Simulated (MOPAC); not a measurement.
**InH2Cl3O (SMILES [OH2+][In-]([Cl])([Cl])[Cl]): PM7-HH**

Aim: the adiabatic ionisation energy of InH2Cl3O at PM7-HH, from 2 runs. 

The results are computed with MOPAC 23.2.5.

1 further run of the same task is left out (set aside as unsound or not needed).

## 1. Starting point

InH2Cl3O has 7 atoms, charge 0, and is taken as a singlet. As SMILES, `[OH2+][In-]([Cl])([Cl])[Cl]`. All atoms were displaced at random from a relaxed shape. The run starts from this shape.

Bond lengths: O1–In2 2.282 Å, In2–Cl3 2.317 Å, In2–Cl4 2.296 Å, In2–Cl5 2.317 Å, O1–H6 0.970 Å, O1–H7 0.979 Å. Angles: O1–In2–Cl3 91.3°, O1–In2–Cl4 105.3°, O1–In2–Cl5 91.7°, Cl3–In2–Cl4 120.0°, Cl3–In2–Cl5 118.1°, Cl4–In2–Cl5 118.5°, In2–O1–H6 109.9°, In2–O1–H7 111.2°, H6–O1–H7 105.3°.

## 2. A geometry optimisation at PM7-HH

Input file cl3h2ino.mop:

```
BONDS DISP CYCLES=300 GNORM=0.02 MULLIK PM7-HH AUX(PRECISION=6) THREADS=1


O     -0.707887 +1     0.586463 +1     0.924888 +1
In     0.286971 +1    -0.510587 +1    -0.811007 +1
Cl     1.291671 +1    -2.008162 +1     0.643022 +1
Cl    -1.437381 +1    -1.201814 +1    -2.160707 +1
Cl     1.474504 +1     1.384382 +1    -1.418940 +1
H     -0.455956 +1     0.172638 +1     1.765093 +1
H     -0.392704 +1     1.511542 +1     0.987246 +1
```

On the command line:

```console
$ mopac cl3h2ino.mop
```

cl3h2ino.out:

```text
MOPAC v23.2.5
PM7-HH CALCULATION RESULTS
[...]
 *  GNORM      - EXIT WHEN GRADIENT NORM DROPS BELOW 0.020
[...]
           Empirical Formula: H2 O In Cl3  =     7 atoms
      MOLECULAR POINT GROUP   :   C1
[...]
 CYCLE:     1 TIME:   0.000 TIME LEFT:  2.00D  GRAD.:    51.314 HEAT: -134.8680
[...]
 CYCLE:    45 TIME:   0.000 TIME LEFT:  2.00D  GRAD.:     0.017 HEAT: -138.1555
[...]
     SCF FIELD WAS ACHIEVED
[...]
                              SUM =       -138.15550 KCAL/MOL = FINAL HEAT OF FORMATION
          TOTAL ENERGY            =      -1181.06121 EV
          ELECTRONIC ENERGY       =      -2918.31016 EV
          CORE-CORE REPULSION     =       1737.24895 EV
          COSMO AREA              =        156.58 SQUARE ANGSTROMS
          COSMO VOLUME            =        149.45 CUBIC ANGSTROMS
          GRADIENT NORM           =          0.01723          =       0.00651 PER ATOM
          IONIZATION POTENTIAL    =         11.177553 EV
          HOMO LUMO ENERGIES (EV) =        -11.178 -1.380
          NO. OF FILLED LEVELS    =         16
          MOLECULAR WEIGHT        =        239.1942         POINT GROUP:  Cs
[...]
                             CARTESIAN COORDINATES
   1    O       -0.603299781     0.625611848     0.989950925
   2   In        0.250901695    -0.500447385    -0.808311022
   3   Cl        1.289258354    -2.040968643     0.662792230
   4   Cl       -1.447546056    -1.273016001    -2.252510381
   5   Cl        1.485754969     1.426806908    -1.421441112
   6    H       -0.477140122     0.195183432     1.869953548
   7    H       -0.395369832     1.590040133     1.036437865
           Empirical Formula: H2 O In Cl3  =     7 atoms
      MOLECULAR POINT GROUP   :   Cs
[...]
              NET ATOMIC CHARGES AND DIPOLE CONTRIBUTIONS
  ATOM NO.   TYPE          CHARGE      No. of ELECS.   s-Pop       p-Pop       d-Pop
    1          O          -0.635603        6.6356     1.75188     4.88372
    2         In           0.930158        2.0698     0.44204     1.62780
    3         Cl          -0.382802        7.3828     1.99373     5.38792     0.00115
    4         Cl          -0.337029        7.3370     1.99356     5.34288     0.00059
    5         Cl          -0.382519        7.3825     1.99373     5.38765     0.00114
    6          H           0.403911        0.5961     0.59609
    7          H           0.403884        0.5961     0.59612
 DIPOLE           X         Y         Z       TOTAL
 POINT-CHG.    -1.487     2.509     4.044     4.986
 HYBRID        -0.071     0.311     0.512     0.603
 SUM           -1.558     2.820     4.556     5.580
[...]
 * JOB ENDED NORMALLY *
[...]
```

Run time: 0.18 s. Hardware: 1 thread of Intel Xeon 6975P-C (Granite Rapids), shared host.

Step by step:

| step | energy from the first frame kept (eV) | largest force (eV/Å) |
| --- | --- | --- |
| 0 | 0.0000 | 1.1856 |
| 2 | -0.1125 | 0.6334 |
| 4 | -0.1282 | 0.2679 |
| 6 | -0.1370 | 0.1293 |
| 8 | -0.1407 | 0.0763 |
| 10 | -0.1414 | 0.0281 |
| 12 | -0.1418 | 0.0399 |
| 14 | -0.1423 | 0.0355 |
| 16 | -0.1424 | 0.0079 |
| 18 | -0.1424 | 0.0056 |
| 20 | -0.1424 | 0.0042 |
| 22 | -0.1424 | 0.0068 |
| 24 | -0.1425 | 0.0049 |
| 26 | -0.1425 | 0.0044 |
| 28 | -0.1425 | 0.0036 |
| 30 | -0.1425 | 0.0012 |
| 32 | -0.1425 | 0.0010 |
| 34 | -0.1425 | 0.0010 |
| 36 | -0.1426 | 0.0013 |
| 38 | -0.1426 | 0.0013 |
| 40 | -0.1426 | 0.0012 |
| 42 | -0.1426 | 0.0012 |
| 44 | -0.1426 | 0.0004 |

After the run. Bond lengths: O1–In2 2.287 Å, In2–Cl3 2.370 Å, In2–Cl4 2.360 Å, In2–Cl5 2.370 Å, O1–H6 0.988 Å, O1–H7 0.988 Å. Angles: O1–In2–Cl3 89.7°, O1–In2–Cl4 111.9°, O1–In2–Cl5 89.9°, Cl3–In2–Cl4 118.9°, Cl3–In2–Cl5 117.5°, Cl4–In2–Cl5 118.9°, In2–O1–H6 116.0°, In2–O1–H7 116.0°, H6–O1–H7 110.9°.

## 3. The doublet cation: a structure relaxation at PM7-HH

Input file calc.mop:

```
pm7-hh disp gnorm=0.05 charge=1 doublet cycles=300 threads=1 aux(precision=6)
Cl3H2InO, PM7-HH

O -0.603300 1 0.625612 1 0.989951 1
In 0.250902 1 -0.500447 1 -0.808311 1
Cl 1.289258 1 -2.040969 1 0.662792 1
Cl -1.447546 1 -1.273016 1 -2.252510 1
Cl 1.485755 1 1.426807 1 -1.421441 1
H -0.477140 1 0.195183 1 1.869954 1
H -0.395370 1 1.590040 1 1.036438 1
```

On the command line:

```console
$ mopac calc.mop
```

calc.out:

```text
MOPAC v23.2.5
PM7-HH CALCULATION RESULTS
[...]
 *  GNORM      - EXIT WHEN GRADIENT NORM DROPS BELOW 0.050
[...]
           Empirical Formula: H2 O In Cl3  =     7 atoms
      MOLECULAR POINT GROUP   :   Cs
[...]
 CYCLE:     1 TIME:   0.016 TIME LEFT:  2.00D  GRAD.:    77.278 HEAT:  110.1746
[...]
 CYCLE:    47 TIME:   0.000 TIME LEFT:  2.00D  GRAD.:     0.042 HEAT:  102.1097
[...]
     SCF FIELD WAS ACHIEVED
[...]
                              SUM =        102.10972 KCAL/MOL = FINAL HEAT OF FORMATION
          TOTAL ENERGY            =      -1170.63742 EV
          ELECTRONIC ENERGY       =      -2874.65712 EV
          CORE-CORE REPULSION     =       1704.01970 EV
          COSMO AREA              =        158.53 SQUARE ANGSTROMS
          COSMO VOLUME            =        150.93 CUBIC ANGSTROMS
          GRADIENT NORM           =          0.04152          =       0.01569 PER ATOM
          IONIZATION POTENTIAL    =         15.060629 EV
          ALPHA SOMO LUMO (EV)    =        -15.064 -5.880
          BETA  SOMO LUMO (EV)    =        -15.061 -9.446
          NO. OF ALPHA ELECTRONS  =         16
          NO. OF BETA  ELECTRONS  =         15
          MOLECULAR WEIGHT        =        239.1942         POINT GROUP:  Cs
[...]
                             CARTESIAN COORDINATES
   1    O       -0.879651818     0.709504076     1.114419061
   2   In        0.347028653    -0.288289056    -0.442213852
   3   Cl        1.319402665    -2.309025667     0.219843249
   4   Cl       -1.273426564    -1.215192765    -2.155209919
   5   Cl        1.510513222     1.166698826    -1.855343935
   6    H       -1.120321283     0.285424297     1.980491220
   7    H       -1.035434141     1.690652890     1.145928680
           Empirical Formula: H2 O In Cl3  =     7 atoms
      MOLECULAR POINT GROUP   :   Cs
[...]
              NET ATOMIC CHARGES AND DIPOLE CONTRIBUTIONS
  ATOM NO.   TYPE          CHARGE      No. of ELECS.   s-Pop       p-Pop       d-Pop
    1          O          -0.705524        6.7055     1.71911     4.98642
    2         In           0.919717        2.0803     0.41466     1.66562
    3         Cl          -0.208929        7.2089     1.99468     5.21345     0.00080
    4         Cl           0.303338        6.6967     1.99434     4.70127     0.00105
    5         Cl          -0.209158        7.2092     1.99468     5.21367     0.00080
    6          H           0.450260        0.5497     0.54974
    7          H           0.450296        0.5497     0.54970
 DIPOLE           X         Y         Z       TOTAL
 POINT-CHG.    -6.427     2.046     2.832     7.315
 HYBRID        -1.139     0.801     1.237     1.863
 SUM           -7.567     2.846     4.069     9.051
[...]
                    (S**2)  =    0.750930
[...]
 * JOB ENDED NORMALLY *
[...]
```

It took 0.26 s on 1 thread of Intel Xeon 6975P-C (Granite Rapids), shared host.

The path in brief:

| step | energy from the first frame kept (eV) | largest force (eV/Å) |
| --- | --- | --- |
| 0 | 0.0000 | 2.6133 |
| 2 | -0.0786 | 2.3038 |
| 4 | -0.1957 | 0.8346 |
| 6 | -0.2125 | 0.1898 |
| 8 | -0.2470 | 0.4557 |
| 10 | -0.2954 | 0.5593 |
| 12 | -0.3243 | 0.1311 |
| 14 | -0.3285 | 0.0824 |
| 16 | -0.3301 | 0.1058 |
| 18 | -0.3316 | 0.0693 |
| 20 | -0.3324 | 0.0568 |
| 22 | -0.3364 | 0.1802 |
| 24 | -0.3410 | 0.1087 |
| 26 | -0.3426 | 0.0397 |
| 28 | -0.3437 | 0.0433 |
| 30 | -0.3448 | 0.0600 |
| 32 | -0.3469 | 0.0664 |
| 34 | -0.3485 | 0.0484 |
| 36 | -0.3487 | 0.0117 |
| 38 | -0.3487 | 0.0135 |
| 40 | -0.3489 | 0.0184 |
| 42 | -0.3496 | 0.0239 |
| 44 | -0.3497 | 0.0036 |
| 46 | -0.3497 | 0.0009 |

After the run. Bond lengths: O1–In2 2.219 Å, In2–Cl3 2.338 Å, In2–Cl4 2.534 Å, In2–Cl5 2.338 Å, O1–H6 0.994 Å, O1–H7 0.994 Å. Angles: O1–In2–Cl3 114.8°, O1–In2–Cl4 106.6°, O1–In2–Cl5 114.8°, Cl3–In2–Cl4 98.1°, Cl3–In2–Cl5 120.1°, Cl4–In2–Cl5 97.9°, In2–O1–H6 123.6°, In2–O1–H7 123.6°, H6–O1–H7 110.8°.

## 4. Outcome

At PM7-HH:

```
                                                               quantity            value
                                 run 1, PM7-HH: total energy at the end     -43.40320 Eh
                                           run 1, PM7-HH: dipole moment           5.58 D
                                             run 1, PM7-HH: HOMO energy        -11.18 eV
                                             run 1, PM7-HH: LUMO energy         -1.38 eV
                                           run 1, PM7-HH: HOMO–LUMO gap          9.80 eV
                                       run 1, PM7-HH: dispersion energy     -4.65 kJ/mol
                                       run 1, PM7-HH: heat of formation  -138.2 kcal/mol
                                doublet cation: total energy at the end     -43.02013 Eh
                             doublet cation: HOMO energy (over α and β)        -15.06 eV
                             doublet cation: LUMO energy (over α and β)         -9.45 eV
                                      doublet cation: dispersion energy     -4.62 kJ/mol
                                      doublet cation: heat of formation   102.1 kcal/mol
                                                   doublet cation: ⟨S²⟩            0.751
adiabatic ionisation energy (to the doublet cation, no zero-point term)        10.419 eV
```

The adiabatic ionisation energy (to the doublet cation, no zero-point term) is 10.42 eV (240 kcal/mol). The optimisation (run 1, PM7-HH) took 44 steps and changed the energy by -0.143 eV. The optimisation (doublet cation) took 46 steps and changed the energy by -0.350 eV.
